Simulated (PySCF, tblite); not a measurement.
# C₅H₈Se: changes of charge

What do calculations give for the changes of charge of C₅H₈Se (`C#CCC[Se]C`)?

Computed with tblite 0.8.0 and PySCF 2.14.0 and routines of our own; the level stands in each step. Atoms count from 0.

## (1) The starting structure

14 atoms, charge 0, multiplicity 1; geometry from: start built from the parent or by distance geometry.

## (2) Geometry optimisation with GFN2-xTB

The job: settings as JSON, then the geometry in Å.

```
{"job": {"kind": "relax", "xc": "GFN2-xTB", "basis": "xTB"}, "charge": 0, "multiplicity": 1}
C      1.585600    -1.836600     0.552000
C      1.517300    -0.686600     0.130300
C      1.498100     0.679100    -0.336000
C      0.084400     1.304900    -0.191700
Se    -1.205600     0.447300    -1.374200
C     -2.115000    -0.524900     0.032600
H      1.605000    -2.821100     0.900800
H      1.787700     0.715000    -1.404500
H      2.221600     1.284500     0.235600
H      0.125700     2.366100    -0.425200
H     -0.250200     1.211800     0.880600
H     -2.555400     0.186400     0.763600
H     -2.923900    -1.140900    -0.379800
H     -1.376700    -1.186000     0.556700
```

Launch:

```console
OMP_NUM_THREADS=1 python redox_run.py task.json out
```

One launch serves the whole session: the jobs run in the order shown.

Log:

```text
step      E/eV     max force
  0    -486.15842    3.257
  1    -485.96933    9.543
  2    -486.27149    0.493
  3    -486.28014    0.245
  4    -486.28709    0.148
  5    -486.28924    0.120
  6    -486.29222    0.111
  7    -486.29375    0.107
  8    -486.29510    0.112
  9    -486.29599    0.101
 10    -486.29693    0.083
 11    -486.29787    0.092
 12    -486.29883    0.110
 13    -486.29963    0.091
 14    -486.30031    0.070
 15    -486.30092    0.079
 16    -486.30147    0.067
 17    -486.30198    0.065
 18    -486.30246    0.059
 19    -486.30289    0.071
 20    -486.30324    0.066
 21    -486.30354    0.059
 22    -486.30384    0.062
 23    -486.30412    0.045
 24    -486.30436    0.047
 25    -486.30456    0.034
 26    -486.30478    0.047
 27    -486.30509    0.063
 28    -486.30544    0.060
 29    -486.30571    0.051
 30    -486.30589    0.038
 31    -486.30604    0.035
 32    -486.30623    0.059
 33    -486.30649    0.075
 34    -486.30677    0.068
 35    -486.30703    0.052
 36    -486.30729    0.055
 37    -486.30767    0.087
 38    -486.30828    0.127
 39    -486.30918    0.151
 40    -486.31029    0.130
 41    -486.31137    0.080
 42    -486.31211    0.063
 43    -486.31257    0.051
 44    -486.31300    0.056
 45    -486.31348    0.046
 46    -486.31394    0.046
 47    -486.31426    0.040
 48    -486.31442    0.031
 49    -486.31450    0.028
 50    -486.31459    0.021
 51    -486.31470    0.023
 52    -486.31479    0.022
 53    -486.31484    0.022
 54    -486.31492    0.020
 55    -486.31500    0.020
 56    -486.31507    0.015
 57    -486.31511    0.017
 58    -486.31513    0.015
 59    -486.31517    0.013
 60    -486.31521    0.013
 61    -486.31523    0.010
 62    -486.31525    0.013
 63    -486.31526    0.013
 64    -486.31530    0.014
 65    -486.31534    0.019
 66    -486.31541    0.021
 67    -486.31548    0.027
 68    -486.31555    0.032
 69    -486.31567    0.033
 70    -486.31584    0.032
 71    -486.31607    0.032
 72    -486.31630    0.031
 73    -486.31651    0.032
 74    -486.31672    0.031
 75    -486.31695    0.031
 76    -486.31713    0.024
 77    -486.31714    0.053
 78    -486.31723    0.019
 79    -486.31728    0.016
 80    -486.31734    0.014
 81    -486.31745    0.015
 82    -486.31748    0.017
 83    -486.31754    0.021
 84    -486.31761    0.025
 85    -486.31772    0.036
 86    -486.31793    0.046
 87    -486.31817    0.046
 88    -486.31836    0.040
 89    -486.31860    0.040
 90    -486.31893    0.055
 91    -486.31905    0.072
 92    -486.31906    0.105
 93    -486.31938    0.022
 94    -486.31945    0.021
 95    -486.31954    0.033
 96    -486.31958    0.022
 97    -486.31968    0.019
 98    -486.31975    0.025
 99    -486.31982    0.026
100    -486.31986    0.012
101    -486.31989    0.034
102    -486.31992    0.045
103    -486.31993    0.056
104    -486.31996    0.010
105    -486.31998    0.016
106    -486.31999    0.016
107    -486.32000    0.009
```

Along the way: (not every step is listed) (the energy doesn't fall at every step)

```
step  energy from step 0 (eV)  largest force (eV/Å)
   0                   0.0000                3.2575
   1                   0.1891                9.5432
   2                  -0.1131                0.4927
   3                  -0.1217                0.2451
   4                  -0.1287                0.1482
   5                  -0.1308                0.1201
   6                  -0.1338                0.1112
   7                  -0.1353                0.1068
   8                  -0.1367                0.1121
  17                  -0.1436                0.0648
  26                  -0.1464                0.0465
  35                  -0.1486                0.0515
  44                  -0.1546                0.0562
  53                  -0.1564                0.0220
  62                  -0.1568                0.0127
  71                  -0.1577                0.0324
  80                  -0.1589                0.0145
  89                  -0.1602                0.0399
  98                  -0.1613                0.0247
 102                  -0.1615                0.0453
 103                  -0.1615                0.0557
 104                  -0.1615                0.0103
 105                  -0.1616                0.0164
 106                  -0.1616                0.0164
 107                  -0.1616                0.0095
```

Close pairs (by a distance rule), those that changed most:

```
  bond  before (Å)  after (Å)  change (Å)
C3–H10       1.127      1.091      -0.036
C5–H13       1.121      1.086      -0.035
 C0–C1       1.227      1.197      -0.030
C3–Se4       1.949      1.976      +0.027
 C2–C3       1.553      1.528      -0.025
C5–H11       1.111      1.087      -0.024
Se4–C5       1.937      1.952      +0.015
 C2–H7       1.108      1.094      -0.013
```

The end geometry stands in the next job.

## (3) Infrared spectrum with GFN2-xTB

The job: settings as JSON, then the geometry in Å.

```
{"job": {"kind": "ir", "xc": "GFN2-xTB", "basis": "xTB"}, "charge": 0, "multiplicity": 1}
C      1.399044    -1.712887     0.823389
C      1.395984    -0.659899     0.254785
C      1.395471     0.629923    -0.403854
C      0.137663     1.446032    -0.109899
Se    -1.459807     0.893826    -1.133790
C     -1.975547    -0.672585    -0.088935
H      1.401674    -2.643604     1.307108
H      1.497535     0.482115    -1.483503
H      2.268577     1.192831    -0.054438
H      0.296254     2.488170    -0.394434
H     -0.128700     1.401272     0.947539
H     -2.112354    -0.375220     0.948009
H     -2.912626    -1.037619    -0.500404
H     -1.204524    -1.433302    -0.170841
```

Log:

```text
mode    cm-1     km/mol
  1      23.0      3.78
  2      83.5      0.83
  3     141.7      0.49
  4     153.7      1.59
  5     213.0      0.29
  6     251.2      0.09
  7     300.6      0.14
  8     464.5      1.85
  9     528.3     11.63
 10     574.1     22.62
 11     642.2     21.37
 12     665.5     19.05
 13     778.3      7.31
 14     882.9     36.32
 15     890.6      7.20
 16     916.3      3.54
 17     960.3      5.05
 18    1064.7      2.56
 19    1115.4      5.53
 20    1176.6      1.07
 21    1234.4     32.69
 22    1286.0     13.66
 23    1312.8      0.60
 24    1415.3      1.34
 25    1430.5      5.06
 26    1433.3      6.07
 27    1436.8      7.05
 28    2294.7     13.33
 29    2924.2     30.87
 30    2950.1      7.04
 31    2965.1     26.72
 32    2966.7     24.48
 33    3005.5     10.49
 34    3024.2      9.74
 35    3033.0      7.72
 36    3398.1      3.35
ZPE 286.728  H(298)-E 311.665  G(298)-E 198.189 kJ/mol  S 380.60 J/(mol K)
```

The strongest bands and the atoms that carry them (share of the mass-weighted mode):

```
cm⁻¹  km/mol                                  atoms
 574    22.6                      C5 72 %, Se4 16 %
 642    21.4                       H6 82 %, C0 12 %
 666    19.1                       H6 80 %, C0 11 %
 883    36.3  H12 41 %, H11 15 %, H13 14 %, C5 13 %
1234    32.7    H10 33 %, H9 26 %, C3 16 %, H8 11 %
2924    30.9                                H8 85 %
2965    26.7                               H10 81 %
2967    24.5                                H9 89 %
```

## (4) Geometry optimisation at PBE0-D3(BJ)/ma-def2-SVP

Settings changed since step 3:

```diff
@@ -1,2 +1,2 @@
-{"job": {"kind": "ir", "xc": "GFN2-xTB", "basis": "xTB"}, "charge": 0, "multiplicity": 1}
+{"job": {"xc": "PBE0", "basis": "ma-def2-SVP", "d3": "d3bj", "grid": 1, "kind": "geom"}, "charge": 0, "multiplicity": 1}
 C      1.399044    -1.712887     0.823389
```

Log:

```text
step   0  E = -2595.87688061  max force = 0.021559
step   1  E = -2595.87913640  max force = 0.003607
step   2  E = -2595.87921159  max force = 0.000437
step   3  E = -2595.87923022  max force = 0.001406
step   4  E = -2595.87923495  max force = 0.000878
step   5  E = -2595.87924510  max force = 0.000186
optimisation converged
```

Run time: 2.8 min. Hardware: 1 thread of Intel Xeon at 2.50GHz, shared host; peak memory 0.65 GiB.

Relaxation path:

```
step  energy from step 0 (eV)  largest force component (eV/Å)
   0                   0.0000                          1.1086
   1                  -0.0614                          0.1855
   2                  -0.0634                          0.0225
   3                  -0.0639                          0.0723
   4                  -0.0641                          0.0451
   5                  -0.0643                          0.0096
```

Distances of close pairs at the start and the end, largest changes first:

```
  bond  before (Å)  after (Å)  change (Å)
 C0–H6       1.049      1.074      +0.025
C3–Se4       1.976      1.952      -0.024
 C0–C1       1.197      1.212      +0.015
C5–H12       1.087      1.098      +0.012
C5–H11       1.087      1.099      +0.011
Se4–C5       1.952      1.943      -0.010
C5–H13       1.086      1.096      +0.010
 C1–C2       1.448      1.458      +0.010
```

The next job starts from the end point, and lists it.

```
                         at the end point                value
  point group (found at 0.08 Å tolerance)                   C1
rotational constants (GHz, main isotopes)  3.966, 1.420, 1.132
                        dipole moment (D)                 1.27
```

## (5) Single point (C5H8Se): M06-2X/ma-def2-SVP

Geometry: PBE0-D3(BJ)/ma-def2-SVP.

The job: settings as JSON, then the geometry in Å.

```
{"job": {"kind": "sp", "xc": "M06-2X", "basis": "ma-def2-SVP", "grid": 3}, "charge": 0, "multiplicity": 1}
C      1.450345    -1.817998     0.697894
C      1.426551    -0.728000     0.168437
C      1.424663     0.590392    -0.453606
C      0.148847     1.403946    -0.248630
Se    -1.440191     0.750648    -1.174903
C     -2.045165    -0.562854     0.122112
H      1.476214    -2.785506     1.164210
H      1.619173     0.476924    -1.533069
H      2.276142     1.164030    -0.044288
H      0.300996     2.418698    -0.645138
H     -0.095782     1.503862     0.819499
H     -2.154226    -0.095472     1.110275
H     -3.031284    -0.904763    -0.220268
H     -1.355468    -1.412607     0.177701
```

Log:

```text
coarse grid: 53008 points
cycle   1  E = -2596.2949245028  dE = -2.372e-01  |g| = 2.788e-01  |ddm| = 5.164e+00
cycle   2  E = -2596.3120833322  dE = -1.716e-02  |g| = 1.808e-01  |ddm| = 1.035e+00
cycle   3  E = -2596.3193664609  dE = -7.283e-03  |g| = 8.100e-02  |ddm| = 4.159e-01
cycle   4  E = -2596.3207634404  dE = -1.397e-03  |g| = 3.617e-02  |ddm| = 1.462e-01
cycle   5  E = -2596.3210872397  dE = -3.238e-04  |g| = 7.653e-03  |ddm| = 5.421e-02
cycle   6  E = -2596.3210996999  dE = -1.246e-05  |g| = 2.005e-03  |ddm| = 1.592e-02
cycle   7  E = -2596.3211008229  dE = -1.123e-06  |g| = 4.357e-04  |ddm| = 4.186e-03
final grid: 169480 points
cycle   8  E = -2596.3197244089  dE = -3.994e-06  |g| = 1.323e-03  |ddm| = 2.606e-02
cycle   9  E = -2596.3197244665  dE = -5.761e-08  |g| = 1.332e-03  |ddm| = 3.710e-03
cycle  10  E = -2596.3197249010  dE = -4.345e-07  |g| = 2.777e-04  |ddm| = 1.818e-03
cycle  11  E = -2596.3197249174  dE = -1.640e-08  |g| = 1.115e-04  |ddm| = 4.253e-04
cycle  12  E = -2596.3197249207  dE = -3.288e-09  |g| = 3.467e-05  |ddm| = 2.237e-04
converged SCF energy = -2596.3197249207
```

It took 49 s on 1 thread of Intel Xeon at 2.50GHz, shared host; peak memory 0.65 GiB.

## (6) Single point (C5H8Se+ (doublet)): M06-2X/ma-def2-SVP

Geometry: PBE0-D3(BJ)/ma-def2-SVP, that of another charge or spin state.

Settings changed since step 5:

```diff
@@ -1,2 +1,2 @@
-{"job": {"kind": "sp", "xc": "M06-2X", "basis": "ma-def2-SVP", "grid": 3}, "charge": 0, "multiplicity": 1}
+{"job": {"kind": "sp", "xc": "M06-2X", "basis": "ma-def2-SVP", "grid": 3}, "charge": 1, "multiplicity": 2}
 C      1.450345    -1.817998     0.697894
```

Log:

```text
final grid: 169480 points
cycle   1  E = -2595.9943981531  dE = -2.344e-02  |g| = 2.023e-01  |ddm| = 1.300e+00
cycle   2  E = -2595.9978179140  dE = -3.420e-03  |g| = 2.085e-01  |ddm| = 8.479e-01
cycle   3  E = -2596.0142792332  dE = -1.646e-02  |g| = 4.403e-02  |ddm| = 3.459e-01
cycle   4  E = -2596.0152705410  dE = -9.913e-04  |g| = 1.104e-02  |ddm| = 6.886e-02
cycle   5  E = -2596.0154002539  dE = -1.297e-04  |g| = 3.811e-03  |ddm| = 2.827e-02
cycle   6  E = -2596.0154503464  dE = -5.009e-05  |g| = 1.905e-03  |ddm| = 2.616e-02
cycle   7  E = -2596.0154583041  dE = -7.958e-06  |g| = 6.075e-04  |ddm| = 9.169e-03
cycle   8  E = -2596.0154597704  dE = -1.466e-06  |g| = 2.115e-04  |ddm| = 5.254e-03
cycle   9  E = -2596.0154598855  dE = -1.150e-07  |g| = 9.863e-05  |ddm| = 1.392e-03
cycle  10  E = -2596.0154599065  dE = -2.103e-08  |g| = 5.355e-05  |ddm| = 4.223e-04
cycle  11  E = -2596.0154599144  dE = -7.923e-09  |g| = 3.011e-05  |ddm| = 2.350e-04
converged SCF energy = -2596.0154599144
```

It took 1.7 min on 1 thread of Intel Xeon at 2.50GHz, shared host; peak memory 0.66 GiB.

## (7) Geometry optimisation with GFN2-xTB

This step treats C5H8Se+ (doublet), labelled `[CH]=[C+]CC[Se]C` (the label fixes atoms and charge, not where charge and spin sit).

The job: settings as JSON, then the geometry in Å.

```
{"job": {"kind": "relax", "xc": "GFN2-xTB", "basis": "xTB"}, "charge": 1, "multiplicity": 2}
C      1.466600    -1.824100     0.692600
C      1.415800    -0.719300     0.145400
C      1.442100     0.582800    -0.450400
C      0.146400     1.418600    -0.269200
Se    -1.443400     0.746800    -1.163600
C     -2.056200    -0.564600     0.113300
H      1.476600    -2.779700     1.153200
H      1.630600     0.485900    -1.528000
H      2.285200     1.157200    -0.045500
H      0.291600     2.416000    -0.639800
H     -0.102700     1.499900     0.812600
H     -2.162700    -0.102200     1.110100
H     -3.042500    -0.902400    -0.203700
H     -1.348000    -1.414500     0.168800
```

Log:

```text
step      E/eV     max force
  0    -473.59660    3.010
  1    -473.47322    7.411
  2    -473.67113    0.596
  3    -473.67912    0.279
  4    -473.69172    0.368
  5    -473.69585    0.256
  6    -473.69914    0.106
  7    -473.70040    0.108
  8    -473.70147    0.107
  9    -473.70225    0.066
 10    -473.70309    0.071
 11    -473.70381    0.070
 12    -473.70442    0.066
 13    -473.70500    0.060
 14    -473.70577    0.090
 15    -473.70689    0.107
 16    -473.70823    0.100
 17    -473.70942    0.084
 18    -473.71042    0.082
 19    -473.71146    0.096
 20    -473.71261    0.098
 21    -473.71365    0.083
 22    -473.71436    0.067
 23    -473.71489    0.065
 24    -473.71556    0.085
 25    -473.71648    0.103
 26    -473.71744    0.116
 27    -473.71820    0.106
 28    -473.71875    0.085
 29    -473.71924    0.077
 30    -473.71982    0.094
 31    -473.72049    0.117
 32    -473.72120    0.122
 33    -473.72186    0.095
 34    -473.72239    0.054
 35    -473.72275    0.045
 36    -473.72306    0.055
 37    -473.72345    0.060
 38    -473.72389    0.064
 39    -473.72429    0.049
 40    -473.72460    0.048
 41    -473.72490    0.048
 42    -473.72525    0.056
 43    -473.72559    0.054
 44    -473.72584    0.034
 45    -473.72598    0.036
 46    -473.72609    0.032
 47    -473.72620    0.027
 48    -473.72628    0.023
 49    -473.72633    0.021
 50    -473.72637    0.018
 51    -473.72639    0.013
 52    -473.72642    0.013
 53    -473.72644    0.013
 54    -473.72646    0.013
 55    -473.72648    0.012
 56    -473.72650    0.011
 57    -473.72651    0.010
 58    -473.72653    0.011
 59    -473.72654    0.009
```

The steps of the relaxation: (not every step is listed) (the energy doesn't fall at every step)

```
step  energy from step 0 (eV)  largest force (eV/Å)
   0                   0.0000                3.0099
   1                   0.1234                7.4112
   2                  -0.0745                0.5962
   3                  -0.0825                0.2786
   4                  -0.0951                0.3676
   5                  -0.0992                0.2560
   6                  -0.1025                0.1059
   7                  -0.1038                0.1082
   8                  -0.1049                0.1070
  12                  -0.1078                0.0664
  16                  -0.1116                0.0996
  20                  -0.1160                0.0982
  24                  -0.1190                0.0854
  28                  -0.1221                0.0846
  32                  -0.1246                0.1219
  36                  -0.1265                0.0552
  40                  -0.1280                0.0482
  44                  -0.1292                0.0339
  48                  -0.1297                0.0233
  52                  -0.1298                0.0127
  54                  -0.1299                0.0132
  55                  -0.1299                0.0117
  56                  -0.1299                0.0106
  57                  -0.1299                0.0100
  58                  -0.1299                0.0109
  59                  -0.1299                0.0093
```

Close pairs (by a distance rule), those that changed most:

```
  bond  before (Å)  after (Å)  change (Å)
 C0–C1       1.234      1.204      -0.030
C3–H10       1.113      1.090      -0.023
 C3–H9       1.074      1.090      +0.017
C5–H11       1.104      1.089      -0.015
C5–H13       1.108      1.096      -0.012
C3–Se4       1.944      1.955      +0.011
 C2–C3       1.552      1.541      -0.011
Se4–C5       1.930      1.920      -0.010
```

The final coordinates are the input of the step that follows.

(Part 1 of 3 ends here.)
